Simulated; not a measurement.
**BrGe2H6N: rigid scan of one bond length, by script**

How does the energy of BrGe2H6N change as one bond is stretched? Aim: a rigid scan of one bond length, for BrGe2H6N, run from a script. SMILES: [GeH3][NH][GeH2][Br].

Computed with an electronic-structure code, driven from Python. Level of theory: r2SCAN/def2-SVP.

## Step 1: Starting point

Bond lengths: Ge1–N2 1.865 Å, N2–Ge3 1.866 Å, Ge3–Br4 2.329 Å, Ge1–H5 1.550 Å, Ge1–H6 1.550 Å, Ge1–H7 1.550 Å, N2–H8 1.044 Å, Ge3–H9 1.550 Å, Ge3–H10 1.551 Å. Angles (14 of 15 angles, heavy atoms first): Ge1–N2–Ge3 107.2°, N2–Ge3–Br4 110.0°, Ge1–N2–H8 106.9°, Ge3–N2–H8 106.9°, N2–Ge1–H5 109.8°, N2–Ge1–H6 109.6°, N2–Ge1–H7 109.3°, N2–Ge3–H9 109.1°, N2–Ge3–H10 109.9°, Br4–Ge3–H9 108.9°, Br4–Ge3–H10 109.8°, H5–Ge1–H6 109.6°, H5–Ge1–H7 109.2°, H6–Ge1–H7 109.3°.

No structure file is read: the coordinates are typed or built in the script.

## Step 2: The script

Contents of brge2h6n_scan.py:

```python
# -*- coding: utf-8 -*-
"""Stretching a bond of BrGe2H6N, the rest held rigid."""

import dft as az
from ase import Atoms
import matplotlib.pyplot as plt
import numpy as np


def main():
    atoms = Atoms(["Ge", "N", "Ge", "Br", "H", "H", "H", "H", "H", "H"], positions=[
        (-1.5067, 0.1604, -0.1188),
        (0.0269, -0.5426, -0.9148),
        (1.4086, -0.4041, 0.3315),
        (2.017, 1.8279, 0.602),
        (-1.2664, 1.6435, 0.2628),
        (-1.8521, -0.6547, 1.1538),
        (-2.688, 0.0764, -1.1185),
        (0.2722, 0.0878, -1.7104),
        (2.6356, -1.2015, -0.1791),
        (0.9529, -0.9931, 1.6915),
    ])
    molecule = az.Crystal.molecule_from_ase(atoms)

    symbols = [site.symbol for site in molecule.cartesian_sites]
    start = np.array([site.position_ang for site in molecule.cartesian_sites])
    axis = (start[2] - start[1]) / np.linalg.norm(start[2] - start[1])
    moving = [2, 3, 8, 9]
    lengths, energies = [1.642, 1.717, 1.791, 1.866, 1.941, 2.015, 2.09, 2.202], []
    for length in lengths:
        xyz = start.copy()
        xyz[moving] += (length - np.linalg.norm(start[2] - start[1])) * axis
        point = az.Crystal.molecule()
        for symbol, xyz in zip(symbols, xyz):
            point = point.atom(symbol, xyz.tolist())
        calculation = point.calculation()
        calculation = calculation.basis(gaussian="def2-SVP")
        calculation = calculation.functional("r2scan")
        data = calculation.run(threads=1).report
        energies.append(data["free_energy_ev"])
        print(f"r = {length:6.3f} A  E = {energies[-1]:.5f} eV  <S^2> = {abs(data['mean_field']['state']['spin_squared']):.3f}")

    # quartic fit about the minimum
    fit = np.polynomial.Polynomial.fit(lengths, np.array(energies) - min(energies), 4).convert()
    roots = [r.real for r in fit.deriv().roots() if abs(r.imag) < 1e-9 and fit.deriv(2)(r.real) > 0]
    r_e = min(roots, key=lambda r: abs(r - lengths[int(np.argmin(energies))]))
    print(f"minimum of the fit at {r_e:.4f} A, force constant {fit.deriv(2)(r_e):.2f} eV/A^2")
    plt.figure(figsize=(4.5, 3))
    plt.plot(lengths, np.array(energies) - min(energies), "o-")
    plt.xlabel("bond length (A)")
    plt.ylabel("E - E(min) (eV)")
    plt.tight_layout()
    plt.savefig("scan.png", dpi=100)


if __name__ == "__main__":
    main()
```

## Step 3: What the engine is handed

The engine receives this input (first run):

```yaml
crystal:
  periodic: [false, false, false]
  atoms:
    - { symbol: Ge, position_ang: [-1.5067, 0.1604, -0.1188] }
    - { symbol: "N", position_ang: [0.0269, -0.5426, -0.9148] }
    - { symbol: Ge, position_ang: [1.2428092545818803, -0.42071867137613783, 0.18195595569616943] }
    - { symbol: Br, position_ang: [1.8512092545818801, 1.8112813286238623, 0.45245595569616937] }
    - { symbol: H, position_ang: [-1.2664, 1.6435, 0.2628] }
    - { symbol: H, position_ang: [-1.8521, -0.6547, 1.1538] }
    - { symbol: H, position_ang: [-2.688, 0.0764, -1.1185] }
    - { symbol: H, position_ang: [0.2722, 0.0878, -1.7104] }
    - { symbol: H, position_ang: [2.46980925458188, -1.2181186713761378, -0.3286440443038306] }
    - { symbol: H, position_ang: [0.7871092545818802, -1.0097186713761377, 1.5419559556961695] }
basis:
  gaussian:
    orbitals: def2-SVP
hamiltonian:
  xc: r2scan
```

## Step 4: The run

Launch:

```
python brge2h6n_scan.py
```

Output:

```text
r =  1.642 A  E = -184645.93579 eV  <S^2> = 0.000
r =  1.717 A  E = -184646.38692 eV  <S^2> = 0.000
r =  1.791 A  E = -184646.60054 eV  <S^2> = 0.000
r =  1.866 A  E = -184646.65199 eV  <S^2> = 0.000
r =  1.941 A  E = -184646.58800 eV  <S^2> = 0.000
r =  2.015 A  E = -184646.44770 eV  <S^2> = 0.000
r =  2.090 A  E = -184646.25370 eV  <S^2> = 0.000
r =  2.202 A  E = -184645.90718 eV  <S^2> = 0.000
minimum of the fit at 1.8567 A, force constant 21.66 eV/A^2
```

Wall time 39 s (1 thread of AMD EPYC 9R45 (Zen 5), shared host); peak memory 0.34 GiB.

## Step 5: What changed from run to run

The engine's inputs for some of the other runs:

Run 4, against run 1:

```diff
@@ -6,2 +6,2 @@
-    - { symbol: Ge, position_ang: [1.2428092545818803, -0.42071867137613783, 0.18195595569616943] }
-    - { symbol: Br, position_ang: [1.8512092545818801, 1.8112813286238623, 0.45245595569616937] }
+    - { symbol: Ge, position_ang: [1.408682380663696, -0.4040917422581444, 0.33157430775216346] }
+    - { symbol: Br, position_ang: [2.017082380663696, 1.8279082577418557, 0.6020743077521634] }
@@ -12,2 +12,2 @@
-    - { symbol: H, position_ang: [2.46980925458188, -1.2181186713761378, -0.3286440443038306] }
-    - { symbol: H, position_ang: [0.7871092545818802, -1.0097186713761377, 1.5419559556961695] }
+    - { symbol: H, position_ang: [2.635682380663696, -1.2014917422581444, -0.17902569224783657] }
+    - { symbol: H, position_ang: [0.9529823806636959, -0.9930917422581443, 1.6915743077521634] }
```

Run 5, against run 1:

```diff
@@ -6,2 +6,2 @@
-    - { symbol: Ge, position_ang: [1.2428092545818803, -0.42071867137613783, 0.18195595569616943] }
-    - { symbol: Br, position_ang: [1.8512092545818801, 1.8112813286238623, 0.45245595569616937] }
+    - { symbol: Ge, position_ang: [1.464220257700018, -0.398524690098102, 0.38166973812805427] }
+    - { symbol: Br, position_ang: [2.072620257700018, 1.833475309901898, 0.6521697381280542] }
@@ -12,2 +12,2 @@
-    - { symbol: H, position_ang: [2.46980925458188, -1.2181186713761378, -0.3286440443038306] }
-    - { symbol: H, position_ang: [0.7871092545818802, -1.0097186713761377, 1.5419559556961695] }
+    - { symbol: H, position_ang: [2.691220257700018, -1.195924690098102, -0.12893026187194578] }
+    - { symbol: H, position_ang: [1.008520257700018, -0.987524690098102, 1.7416697381280541] }
```

Run 8, against run 1:

```diff
@@ -6,2 +6,2 @@
-    - { symbol: Ge, position_ang: [1.2428092545818803, -0.42071867137613783, 0.18195595569616943] }
-    - { symbol: Br, position_ang: [1.8512092545818801, 1.8112813286238623, 0.45245595569616937] }
+    - { symbol: Ge, position_ang: [1.6574920697864193, -0.37915134858115435, 0.5560018358361543] }
+    - { symbol: Br, position_ang: [2.2658920697864193, 1.8528486514188458, 0.8265018358361542] }
@@ -12,2 +12,2 @@
-    - { symbol: H, position_ang: [2.46980925458188, -1.2181186713761378, -0.3286440443038306] }
-    - { symbol: H, position_ang: [0.7871092545818802, -1.0097186713761377, 1.5419559556961695] }
+    - { symbol: H, position_ang: [2.884492069786419, -1.1765513485811543, 0.045401835836154175] }
+    - { symbol: H, position_ang: [1.201792069786419, -0.9681513485811544, 1.9160018358361541] }
```

Lines on the test bed's own set-up are left out of the output.

A comment line of the script is reworded here; the code is as run.

## Step 6: The runs side by side

One row for each of the 8 runs:

| run | distance (Å) | energy from run 4 (eV) | SCF cycles | CPU time (s) |
| --- | --- | --- | --- | --- |
| 1 | 1.64 | 0.7162 | 18 | 4.8 |
| 2 | 1.72 | 0.2651 | 18 | 4.8 |
| 3 | 1.79 | 0.0514 | 18 | 4.8 |
| 4 | 1.87 | 0.0000 | 18 | 4.7 |
| 5 | 1.94 | 0.0640 | 18 | 4.7 |
| 6 | 2.02 | 0.2043 | 18 | 4.7 |
| 7 | 2.09 | 0.3983 | 18 | 4.7 |
| 8 | 2.20 | 0.7448 | 19 | 4.7 |

## Step 7: What came out

```
                        quantity     value
bond length at the fit's minimum  1.8567 Å
                   runs compared         8
                 range of energy  0.745 eV
      lowest point, distance (Å)      1.87
```

In words: The curve has its lowest point inside the range, at 1.87. The ends stand 0.716 and 0.745 eV above it. The rest of the molecule is held rigid at a force-field or estimated start geometry, and the basis set is modest; single-reference methods fail as a bond breaks. The orbitals are restricted, so S² is zero by construction.
